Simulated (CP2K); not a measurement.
**A workflow on ScCl3 (SMILES [Cl][Sc]([Cl])[Cl])**

We compute energy and gradient (GFN2-xTB), then energy and gradient, then energy and forces, then energy and forces, then energy and gradient, then energy and forces of ScCl3. 

Program for the calculation: CP2K 2026.2.

4 further runs of the same task are left out: 4 set aside as unsound or not needed.

**1. Starting point**

The species is ScCl3 (4 atoms), meant as a singlet with charge 0. As SMILES, `[Cl][Sc]([Cl])[Cl]`. 

Bond lengths: Cl1–Sc2 2.251 Å, Sc2–Cl3 2.250 Å, Sc2–Cl4 2.250 Å. Angles: Cl1–Sc2–Cl3 114.0°, Cl1–Sc2–Cl4 114.1°, Cl3–Sc2–Cl4 113.7°.

**2. Energy and forces at GFN2-xTB (run 1)**

qs.inp reads:

```
&GLOBAL
   PROJECT_NAME qs
   RUN_TYPE ENERGY_FORCE
   PRINT_LEVEL MEDIUM
&END

&FORCE_EVAL
   METHOD Quickstep
   &DFT
      CHARGE 0
      MULTIPLICITY 1
      &QS
         METHOD XTB
         EPS_DEFAULT 1.0E-10
         &XTB
            GFN_TYPE TBLITE
            &TBLITE
               METHOD GFN2
            &END
            CHECK_ATOMIC_CHARGES F
         &END
      &END
      &POISSON
         PERIODIC NONE
         POISSON_SOLVER ANALYTIC
      &END
      &SCF
         SCF_GUESS ATOMIC
         EPS_SCF 1.0E-06
         MAX_SCF 150
         ADDED_MOS 4
         &DIAGONALIZATION
            ALGORITHM STANDARD
         &END
         &MIXING
            METHOD DIRECT_P_MIXING
            ALPHA 0.4
         &END
         &SMEAR ON
            METHOD FERMI_DIRAC
            ELECTRONIC_TEMPERATURE [K] 300
         &END
      &END
      &PRINT
         &MOMENTS
            PERIODIC F
            REFERENCE COM
            MAX_MOMENT 1
         &END
         &MO ON
            ENERGIES T
            OCCUPATION_NUMBERS T
            NDIGITS 6
            &EACH
               QS_SCF 0
            &END
            ADD_LAST NUMERIC
         &END
         &HIRSHFELD OFF
         &END
      &END
   &END
   &SUBSYS
      &CELL
         ABC [angstrom] 17.5 19.5 19.4
         PERIODIC NONE
      &END
      &COORD
         SCALED T
         Cl   0.54290057   0.54482090   0.58651649
         Sc   0.48189429   0.50684295   0.49178557
         Cl   0.53262646   0.41097295   0.44623954
         Cl   0.45709943   0.58902705   0.41348351
      &END
   &END
   &PRINT
      &FORCES ON
      &END
   &END
&END
```

Started as:

```bash
$ OMP_NUM_THREADS=1 cp2k.psmp -i qs.inp > qs.out 2>&1
```

Output (excerpt; [...] marks lines left out):

```text
CP2K| version string:                                       CP2K version 2026.2
[...]
 GLOBAL| Method name                                                        CP2K
[...]
 GLOBAL| Run type                                                   ENERGY_FORCE
[...]
                             - Atoms:                                          4
[...]
                             - Spherical basis functions:                     36
[...]
 Number of electrons:                                                         24
[...]
  *** SCF run converged in    27 steps ***
[...]
  Fermi energy:                                                -0.42115910919802
[...]
 TB_DIPOLE| Moment [Debye]         -2.16848770      -0.67514880       0.80488316
 TB_DIPOLE| Derivative [a.u.]       0.00000000       0.00000000       0.00000000
[...]
 ENERGY| Total FORCE_EVAL ( QS ) energy [hartree]            -14.788281576006776
 FORCES| Atomic forces [hartree/bohr]
 FORCES|   Atom     x               y               z               |f|
 FORCES|      1 -1.13237587E-05  4.45118479E-06 -1.73203427E-06   1.22898535E-05
 FORCES|      2  2.71487144E-05 -2.07379319E-06 -1.42761468E-05   3.07434819E-05
 FORCES|      3  5.97342531E-06 -4.56000304E-05  1.19691003E-05   4.75216156E-05
 FORCES|      4 -2.17983810E-05  4.32226388E-05  4.03908073E-06   4.85765385E-05
 FORCES| Sum    -2.42895168E-17 -2.25514052E-17 -5.23805175E-18
 FORCES| Total atomic force                                       3.35556804E-17
[...]
```

Run time: 0.9 s. Hardware: 1 thread of AMD EPYC 9R45 (Zen 5), shared host; peak memory 0.19 GiB.

**3. Energy and gradient at GFN2-xTB (run 2)**

mol.inp reads:

```
&GLOBAL
    PROJECT_NAME mol
    RUN_TYPE ENERGY_FORCE
    PRINT_LEVEL MEDIUM
&END GLOBAL
&FORCE_EVAL
    METHOD Quickstep
    &DFT
        CHARGE 0
        MULTIPLICITY 1
        # Quickstep
        &QS
            METHOD XTB
            EPS_DEFAULT 1.0E-10
            &XTB
                GFN_TYPE TBLITE
                &TBLITE
                    METHOD GFN2
                &END TBLITE
                CHECK_ATOMIC_CHARGES F
            &END XTB
        &END QS
        &POISSON
            PERIODIC NONE
            POISSON_SOLVER ANALYTIC
        &END POISSON
        &SCF
            SCF_GUESS ATOMIC
            EPS_SCF 1.0E-06
            MAX_SCF 150
            ADDED_MOS 4
            &DIAGONALIZATION
                ALGORITHM STANDARD
            &END DIAGONALIZATION
            &MIXING
                METHOD DIRECT_P_MIXING
                ALPHA 0.4
            &END MIXING
            &SMEAR ON
                METHOD FERMI_DIRAC
                ELECTRONIC_TEMPERATURE [K] 300
            &END SMEAR
        &END SCF
        # extra output
        &PRINT
            &MOMENTS
                PERIODIC F
                REFERENCE COM
                MAX_MOMENT 1
            &END MOMENTS
            &MO ON
                ENERGIES T
                OCCUPATION_NUMBERS T
                NDIGITS 6
                &EACH
                    QS_SCF 0
                &END EACH
                ADD_LAST NUMERIC
            &END MO
            &HIRSHFELD OFF
            &END HIRSHFELD
        &END PRINT
    &END DFT
    # structure
    &SUBSYS
        &CELL
            ABC [angstrom] 17.5 19.9 19.4
            PERIODIC NONE
        &END CELL
        &COORD
            SCALED T
            Cl   0.54169583   0.55566339   0.58651649
            Sc   0.48068954   0.51844882   0.49178557
            Cl   0.54410531   0.40101902   0.43485253
            Cl   0.45589469   0.59898098   0.41348351
        &END COORD
    &END SUBSYS
    &PRINT
        &FORCES ON
        &END FORCES
    &END PRINT
&END FORCE_EVAL
```

Started as:

```bash
$ OMP_NUM_THREADS=1 cp2k.psmp mol.inp > mol.out
```

Output (excerpt; [...] marks lines left out):

```text
CP2K| version string:                                       CP2K version 2026.2
[...]
 GLOBAL| Method name                                                        CP2K
[...]
 GLOBAL| Run type                                                   ENERGY_FORCE
[...]
                             - Atoms:                                          4
[...]
                             - Spherical basis functions:                     36
[...]
 Number of electrons:                                                         24
[...]
  *** SCF run converged in    33 steps ***
[...]
 ENERGY| Total FORCE_EVAL ( QS ) energy [hartree]            -14.758961552691835
 FORCES| Atomic forces [hartree/bohr]
 FORCES|   Atom     x               y               z               |f|
 FORCES|      1 -4.38007814E-04  1.42919515E-03  5.11676890E-04   1.57995660E-03
 FORCES|      2  1.33443368E-02 -2.74873746E-02 -1.30969015E-02   3.32438854E-02
 FORCES|      3 -1.24981938E-02  2.46222725E-02  1.20062410E-02   3.01099813E-02
 FORCES|      4 -4.08135184E-04  1.43590697E-03  5.78983534E-04   1.60113244E-03
 FORCES| Sum     6.39679282E-18 -2.47198095E-17  1.04083409E-17
 FORCES| Total atomic force                                       2.75739279E-17
[...]
```

It took 0.94 s on 1 thread of AMD EPYC 9R45 (Zen 5), shared host; peak memory 0.19 GiB.

**4. Energy and forces at GFN2-xTB (run 3)**

gas.inp reads:

```
&global
  project gas
  run_type ENERGY_FORCE
  print_level MEDIUM
&end
&force_eval
  method QUICKSTEP
  &dft
    &qs
      method XTB
      eps_default 1.0E-10
      &xtb
        gfn_type TBLITE
        &tblite
          method GFN2
        &end
        check_atomic_charges F
      &end
    &end
    &poisson
      periodic NONE
      poisson_solver ANALYTIC
    &end
    &scf
      scf_guess ATOMIC
      eps_scf 1.0E-06
      max_scf 150
      added_mos 4
      &diagonalization
        algorithm STANDARD
      &end
      &mixing
        method DIRECT_P_MIXING
        alpha 0.4
      &end
      &smear ON
        method FERMI_DIRAC
        electronic_temperature [K] 300
      &end
    &end
    &print
      &moments
        periodic F
        reference COM
        max_moment 1
      &end
      &mo ON
        energies T
        occupation_numbers T
        ndigits 6
        &each
          qs_scf 0
        &end
        add_last NUMERIC
      &end
      &hirshfeld OFF
      &end
    &end
  &end
  &subsys
    &cell
      abc 17.8 20.4 19.4
      periodic NONE
    &end
    &coord
      SCALED T
      Cl   0.53475817   0.56575466   0.58651649
      Sc   0.47478008   0.52945221   0.49178557
      Cl   0.54959688   0.39198946   0.42346552
      Cl   0.45040312   0.60801054   0.41348351
    &end
  &end
  &print
    &forces ON
    &end
  &end
&end
```

Started as:

```bash
$ OMP_NUM_THREADS=1 cp2k.psmp -i gas.inp -o gas.out
```

Output (excerpt; [...] marks lines left out):

```text
CP2K| version string:                                       CP2K version 2026.2
[...]
 GLOBAL| Method name                                                        CP2K
[...]
 GLOBAL| Run type                                                   ENERGY_FORCE
[...]
                             - Atoms:                                          4
[...]
                             - Spherical basis functions:                     36
[...]
 Number of electrons:                                                         24
[...]
  *** SCF run converged in    92 steps ***
[...]
 ENERGY| Total FORCE_EVAL ( QS ) energy [hartree]            -14.721468280231129
 FORCES| Atomic forces [hartree/bohr]
 FORCES|   Atom     x               y               z               |f|
 FORCES|      1 -1.44250851E-03  2.67004737E-03  9.27663711E-04   3.17341200E-03
 FORCES|      2  1.69438592E-02 -3.18937419E-02 -1.58364860E-02   3.94347490E-02
 FORCES|      3 -1.43383191E-02  2.66790477E-02  1.33653642E-02   3.31057690E-02
 FORCES|      4 -1.16303157E-03  2.54464689E-03  1.54345811E-03   3.19532990E-03
 FORCES| Sum     1.99493200E-17  4.33680869E-18 -3.75133952E-17
 FORCES| Total atomic force                                       4.27087590E-17
[...]
```

It took 1 s on 1 thread of AMD EPYC 9R45 (Zen 5), shared host; peak memory 0.19 GiB.

(Part 1 of 4 ends here.)
